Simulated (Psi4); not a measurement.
# BBrF2 (SMILES FB(F)Br): M06-2X/aug-cc-pVDZ, part 2 of 2

Psi4 1.11. The steps go on from the part before.

## (3) The triplet

job.inp reads:

```
memory 2200 MB

molecule m {
  0 3
  F     -0.215650    -1.366490    -0.109870
  B     -0.127940    -0.063330    -0.022770
  F     -1.212420     0.659630    -0.144250
  Br     1.556010     0.770190     0.276890
  symmetry c1
}

set {
  reference            uks
  puream               true
  e_convergence        1e-09
  d_convergence        1e-08
  scf_type             pk
  dft_radial_points    99
  dft_spherical_points 590
  maxiter              100
}

E, wfn = energy("m06-2x/aug-cc-pVDZ", return_wfn=True)
oeprop(wfn, "MAYER_INDICES", "LOWDIN_CHARGES", "WIBERG_LOWDIN_INDICES")
```

Run with:

```console
psi4 -i job.inp -o job.out -n 1
```

job.out:

```text
Psi4 1.11 release

   => Loading Basis Set <=

    Name: AUG-CC-PVDZ
    Role: ORBITAL
    Keyword: BASIS

         ---------------------------------------------------------
                                   SCF
                              UKS Reference
                        1 Threads,   2098 MiB Core
         ---------------------------------------------------------

  ==> Geometry <==

    Molecular point group: c1
    Full point group: C1

    Geometry (in Angstrom), charge = 0, multiplicity = 3:

       Center              X                  Y                   Z               Mass
    ------------   -----------------  -----------------  -----------------  -----------------
         F           -0.952476641687    -1.731202798286    -0.240987565852    18.998403162730
         B           -0.864766641687    -0.428042798286    -0.153887565852    11.009305360000
         F           -1.949246641687     0.294917201714    -0.275367565852    18.998403162730
         BR           0.819183358313     0.405477201714     0.145772434148    78.918337600000

  Running in c1 symmetry.

  Rotational constants: A =      0.34798  B =      0.09353  C =      0.07372 [cm^-1]
  Rotational constants: A =  10432.03148  B =   2804.01604  C =   2209.99385 [MHz]
  Nuclear repulsion =  222.994940053662901

  Charge       = 0
  Multiplicity = 3
  Electrons    = 58
  Nalpha       = 30
  Nbeta        = 28

  ==> Algorithm <==

  SCF Algorithm Type is PK.
  DIIS enabled.
  MOM disabled.
  Fractional occupation disabled.
  Guess Type is SAD.
  Energy threshold   = 1.00e-09
  Density threshold  = 1.00e-08
  Integral threshold = 1.00e-12

  ==> Primary Basis <==

  Basis Set: AUG-CC-PVDZ
    Blend: AUG-CC-PVDZ
    Number of shells: 41
    Number of basis functions: 105
    Number of Cartesian functions: 114
    Spherical Harmonics?: true
    Max angular momentum: 2

  ==> DFT Potential <==

   => LibXC <=

    Version 7.1.2

   => Composite Functional: M06-2X <=

    Deriv               =              1
    GGA                 =           TRUE
    Meta                =           TRUE

    Exchange Hybrid     =           TRUE
    MP2 Hybrid          =          FALSE

   => Exchange Functionals <=

    1.0000   XC_HYB_MGGA_X_M06_2X

   => Exact (HF) Exchange <=

    0.5400               HF

   => Correlation Functionals <=

    1.0000   XC_MGGA_C_M06_2X

   => LibXC Density Thresholds  <==

    XC_MGGA_C_M06_2X:  1.00E-12
    XC_HYB_MGGA_X_M06_2X:  1.00E-15

   => Molecular Quadrature <=

    Radial Scheme          =       TREUTLER
    Pruning Scheme         =           NONE
    Nuclear Scheme         =       TREUTLER

    Blocking Scheme        =         OCTREE
    BS radius alpha        =              1
    Pruning alpha          =              1
    Radial Points          =             99
    Spherical Points       =            590
    Total Points           =         227742
    Total Blocks           =           1744
    Max Points             =            256
    Max Functions          =            105
    Weights Tolerance      =       1.00E-15

  ==> Integral Setup <==

  Using in-core PK algorithm.
   Calculation information:
      Number of atoms:                   4
      Number of AO shells:              41
      Number of primitives:            168
      Number of atomic orbitals:       114
      Number of basis functions:       105

      Integral cutoff                 1.00e-12
      Number of threads:                 1

  Performing in-core PK
  Using 30974790 doubles for integral storage.
  We computed 368541 shell quartets total.
  Whereas there are 371091 unique shell quartets.

  ==> DiskJK: Disk-Based J/K Matrices <==

    J tasked:                  Yes
    K tasked:                  Yes
    wK tasked:                  No
    Memory [MiB]:              927
    Schwarz Cutoff:          1E-12

  Cached 33.4% of DFT collocation blocks in 0.502 [GiB].

  Minimum eigenvalue in the overlap matrix is 3.3952141674E-04.
  Reciprocal condition number of the overlap matrix is 5.5039243857E-05.
    Using symmetric orthogonalization.

  ==> Pre-Iterations <==

  SCF Guess: Superposition of Atomic Densities via on-the-fly atomic UHF (no occupation information).

   -------------------------
    Irrep   Nso     Nmo
   -------------------------
     A        105     105
   -------------------------
    Total     105     105
   -------------------------

  ==> Iterations <==

                        Total Energy        Delta E     RMS |[F,P]|

   @UKS iter SAD: -2796.85019614457042   -2.79685e+03   0.00000e+00
   @UKS iter   1: -2798.41112802591579   -1.56093e+00   6.33847e-03 ADIIS/DIIS
   @UKS iter   2: -2798.44195293918483   -3.08249e-02   5.52526e-03 ADIIS/DIIS
   @UKS iter   3: -2798.54972245960880   -1.07770e-01   1.29685e-03 ADIIS/DIIS
   @UKS iter   4: -2798.55569542576904   -5.97297e-03   1.25548e-04 ADIIS/DIIS
   @UKS iter   5: -2798.55590614677476   -2.10721e-04   6.56374e-05 DIIS
   @UKS iter   6: -2798.55595385628203   -4.77095e-05   1.96699e-05 DIIS
   @UKS iter   7: -2798.55596327965623   -9.42337e-06   7.11620e-06 DIIS
   @UKS iter   8: -2798.55596475956281   -1.47991e-06   1.79356e-06 DIIS
   @UKS iter   9: -2798.55596480270651   -4.31437e-08   4.01820e-07 DIIS
   @UKS iter  10: -2798.55596480434451   -1.63800e-09   9.19128e-08 DIIS
   @UKS iter  11: -2798.55596480445183   -1.07320e-10   2.25152e-08 DIIS
   @UKS iter  12: -2798.55596480445774   -5.91172e-12   1.71967e-08 DIIS
   @UKS iter  13: -2798.55596480446002   -2.27374e-12   5.37246e-09 DIIS
  Energy and wave function converged.

  ==> Post-Iterations <==

   Electrons on quadrature grid:
      Nalpha   =   29.9999999976 ; deviation = -2.388e-09
      Nbeta    =   27.9999999961 ; deviation = -3.859e-09
      Ntotal   =   57.9999999938 ; deviation = -6.247e-09

   @Spin Contamination Metric:   6.328850019E-03
   @S^2 Expected:                2.000000000E+00
   @S^2 Observed:                2.006328850E+00
   @S   Expected:                1.000000000E+00
   @S   Observed:                1.000000000E+00

    Orbital Energies [Eh]
    ---------------------

    Alpha Occupied:

       1A   -485.540935     2A    -63.530074     3A    -57.355343
       4A    -57.348743     5A    -57.347861     6A    -25.246966
       7A    -25.246955     8A     -9.182056     9A     -7.117458
      10A     -7.013559    11A     -6.994892    12A     -6.989716
      13A     -3.038033    14A     -3.034781    15A     -3.029844
      16A     -3.017392    17A     -3.016594    18A     -1.361546
      19A     -1.333410    20A     -1.000273    21A     -0.660424
      22A     -0.611399    23A     -0.601210    24A     -0.575370
      25A     -0.518621    26A     -0.517479    27A     -0.490352
      28A     -0.482809    29A     -0.469768    30A     -0.116333

    Alpha Virtual:

      31A     -0.012648    32A      0.022440    33A      0.028394
      34A      0.033211    35A      0.040490    36A      0.065672
      37A      0.086084    38A      0.091967    39A      0.142964
      40A      0.168403    41A      0.172164    42A      0.184025
      43A      0.192794    44A      0.220867    45A      0.236716
      46A      0.239848    47A      0.243457    48A      0.259266
      49A      0.275237    50A      0.276551    51A      0.372860
      52A      0.393171    53A      0.393220    54A      0.398833
      55A      0.416644    56A      0.450729    57A      0.460421
      58A      0.461389    59A      0.522570    60A      0.542818
      61A      0.577281    62A      0.609715    63A      0.715848
      64A      0.788208    65A      0.817967    66A      0.870985
      67A      0.883736    68A      0.925746    69A      0.956793
      70A      0.972803    71A      1.022610    72A      1.045375
      73A      1.085100    74A      1.110415    75A      1.186335
      76A      1.223135    77A      1.297822    78A      1.326273
      79A      1.361565    80A      1.421543    81A      1.421571
      82A      1.434359    83A      1.498211    84A      1.523511
      85A      1.534749    86A      1.603737    87A      1.657726
      88A      1.775507    89A      1.796456    90A      1.847979
      91A      2.103756    92A      2.143947    93A      2.344895
      94A      2.975676    95A      3.663642    96A      4.567868
      97A      4.574768    98A      4.577953    99A      4.588160
     100A      4.632714   101A      4.646621   102A      4.682842
     103A      4.707360   104A      4.752889   105A      4.806144

    Beta Occupied:

       1A   -485.537099     2A    -63.527371     3A    -57.347460
       4A    -57.346729     5A    -57.345906     6A    -25.243487
       7A    -25.243478     8A     -9.176978     9A     -7.113624
      10A     -6.997632    11A     -6.993576    12A     -6.986940
      13A     -3.030753    14A     -3.027798    15A     -3.021980
      16A     -3.015025    17A     -3.015005    18A     -1.352171
      19A     -1.324777    20A     -0.934065    21A     -0.644219
      22A     -0.599952    23A     -0.581502    24A     -0.544786
      25A     -0.491356    26A     -0.488623    27A     -0.473970
      28A     -0.441539

    Beta Virtual:

      29A     -0.246279    30A     -0.015892    31A      0.028395
      32A      0.030765    33A      0.031818    34A      0.049637
      35A      0.067746    36A      0.069614    37A      0.098673
      38A      0.115598    39A      0.136788    40A      0.158924
      41A      0.172838    42A      0.186631    43A      0.198952
      44A      0.224774    45A      0.232830    46A      0.240985
      47A      0.248244    48A      0.263247    49A      0.273765
      50A      0.282952    51A      0.345285    52A      0.377244
      53A      0.380888    54A      0.384173    55A      0.392320
      56A      0.432507    57A      0.444000    58A      0.462197
      59A      0.510115    60A      0.544832    61A      0.587720
      62A      0.613695    63A      0.717377    64A      0.795136
      65A      0.824757    66A      0.879409    67A      0.890320
      68A      0.937340    69A      0.967684    70A      0.978112
      71A      1.036143    72A      1.042159    73A      1.090578
      74A      1.119135    75A      1.193964    76A      1.235659
      77A      1.297869    78A      1.329972    79A      1.367292
      80A      1.419358    81A      1.427606    82A      1.442456
      83A      1.487610    84A      1.527314    85A      1.537255
      86A      1.613937    87A      1.659420    88A      1.788320
      89A      1.813882    90A      1.861940    91A      2.106433
      92A      2.139273    93A      2.360134    94A      2.989765
      95A      3.685925    96A      4.573783    97A      4.581806
      98A      4.585062    99A      4.592721   100A      4.635359
     101A      4.648870   102A      4.685828   103A      4.711589
     104A      4.755674   105A      4.808286

    Final Occupation by Irrep:
              A
    DOCC [    28 ]
    SOCC [     2 ]
    NA   [    30 ]
    NB   [    28 ]

  @UKS Final Energy: -2798.55596480446002

   => Energetics <=

    Nuclear Repulsion Energy =            222.9949400536629014
    One-Electron Energy =               -4334.7881966201748583
    Two-Electron Energy =                1368.2277681823377407
    DFT Exchange-Correlation Energy =     -54.9904764202855105
    Empirical Dispersion Energy =           0.0000000000000000
    VV10 Nonlocal Energy =                  0.0000000000000000
    Total Energy =                      -2798.5559648044600181

  UHF NO Occupations:
  HONO-2 :   28  A 1.9986988
  HONO-1 :   29  A 1.0000000
  HONO-0 :   30  A 1.0000000
  LUNO+0 :   31  A 0.0013012
  LUNO+1 :   32  A 0.0005175
  LUNO+2 :   33  A 0.0004679
  LUNO+3 :   34  A 0.0002386

Computation Completed

Properties will be evaluated at   0.000000,   0.000000,   0.000000 [a0]

Properties computed using the SCF density matrix

 Multipole Moments:

 ------------------------------------------------------------------------------------
     Multipole            Electronic (a.u.)      Nuclear  (a.u.)        Total (a.u.)
 ------------------------------------------------------------------------------------

 L = 1.  Multiply by 2.5417464519 to convert [e a0] to [Debye]
 Dipole X            :          4.8588479           -3.3408945            1.5179534
 Dipole Y            :          2.4050068           -1.6536659            0.7513409
 Dipole Z            :          0.8646514           -0.5945056            0.2701458
 Magnitude           :                                                    1.7151310

 ------------------------------------------------------------------------------------

	total time  =         33 seconds =       0.55 minutes

Properties will be evaluated at   0.000000,   0.000000,   0.000000 [a0]
OEProp: No title given, name of density matrix used for the following properties is 'SCF alpha density'
  Lowdin Charges: (a.u.)
   Center  Symbol    Alpha    Beta     Spin     Total
       1     F     4.58121  4.44975  0.13145 -0.03096
       2     B     3.26158  2.63215  0.62943 -0.89373
       3     F     4.58121  4.44976  0.13145 -0.03097
       4    BR    17.57601 16.46834  1.10767  0.95565

  Total alpha = 30.00000, Total beta = 28.00000, Total charge = -0.00000

  Mayer Bond Indices:

  Total Bond Index:
  Irrep: 1 Size: 4 x 4

                 1                   2                   3                   4

    1     0.00000000000000     0.75300490355689     0.08865623308477    -0.00618843698952
    2     0.75300490355689     0.00000000000000     0.75299443530264     0.85585844573746
    3     0.08865623308477     0.75299443530264     0.00000000000000    -0.00618703652678
    4    -0.00618843698952     0.85585844573746    -0.00618703652678     0.00000000000000

  Alpha Contribution:
  Irrep: 1 Size: 4 x 4

                 1                   2                   3                   4

    1     0.00000000000000     0.29495894784067     0.03868531816588    -0.01593384509500
    2     0.29495894784067     0.00000000000000     0.29495506858108     0.43657955743940
    3     0.03868531816588     0.29495506858108     0.00000000000000    -0.01593341119749
    4    -0.01593384509500     0.43657955743940    -0.01593341119749     0.00000000000000

  Beta Contribution:
  Irrep: 1 Size: 4 x 4

                 1                   2                   3                   4

    1     0.00000000000000     0.45804595571622     0.04997091491888     0.00974540810548
    2     0.45804595571622     0.00000000000000     0.45803936672156     0.41927888829807
    3     0.04997091491888     0.45803936672156     0.00000000000000     0.00974637467071
    4     0.00974540810548     0.41927888829807     0.00974637467071     0.00000000000000

  Atomic Valences:

 #  #
 Irrep: 1
      1:    0.835472699652141
      2:    2.361857784596991
      3:    0.835463631860623
      4:    0.843482972221161

  Wiberg Bond Indices using Orthogonal Lowdin Orbitals:

  Total Bond Index:
  Irrep: 1 Size: 4 x 4

                 1                   2                   3                   4

    1     0.00000000000000     1.94188730914304     0.18916681385343     0.22823556442861
    2     1.94188730914304     0.00000000000000     1.94186931934103     1.89093083616197
    3     0.18916681385343     1.94186931934103     0.00000000000000     0.22823436616342
    4     0.22823556442861     1.89093083616197     0.22823436616342     0.00000000000000

  Alpha Contribution:
  Irrep: 1 Size: 4 x 4

                 1                   2                   3                   4

    1     0.00000000000000     0.97118254524553     0.09438423209534     0.12502053716428
    2     0.97118254524553     0.00000000000000     0.97117298689774     1.09307342870501
    3     0.09438423209534     0.97117298689774     0.00000000000000     0.12501953160355
    4     0.12502053716428     1.09307342870501     0.12501953160355     0.00000000000000

  Beta Contribution:
  Irrep: 1 Size: 4 x 4

                 1                   2                   3                   4

    1     0.00000000000000     0.97070476389750     0.09478258175809     0.10321502726433
    2     0.97070476389750     0.00000000000000     0.97069633244330     0.79785740745695
    3     0.09478258175809     0.97069633244330     0.00000000000000     0.10321483455986
    4     0.10321502726433     0.79785740745695     0.10321483455986     0.00000000000000

  Atomic Valences:

 #  #
 Irrep: 1
      1:    2.359289687425079
      2:    5.774687464646034
      3:    2.359270499357882
      4:    2.347400766753993

    Psi4 run time: 0:00:33.15
```

Wall time 34 s (1 thread of Intel Xeon 6975P-C (Granite Rapids), shared host); peak memory 1.2 GiB.

## (4) Summary of results

The summary covers parts 1 to 2.

Level: M06-2X/aug-cc-pVDZ.

| quantity | value |
| --- | --- |
| singlet: total energy | -2798.82203 Eh |
| singlet: dipole moment | 0.19 D |
| singlet: HOMO energy | -10.35 eV |
| singlet: LUMO energy | -0.14 eV |
| singlet: HOMO–LUMO gap | 10.21 eV |
| triplet: total energy | -2798.55596 Eh |
| triplet: dipole moment | 4.36 D |
| triplet: HOMO energy (highest over α and β) | -3.17 eV |
| triplet: ⟨S²⟩ | 2.006 |
| vertical energy of the triplet above the singlet | 7.240 eV |

**Reading.** At this shape the triplet lies 7.24 eV (699 kJ/mol) above the singlet.
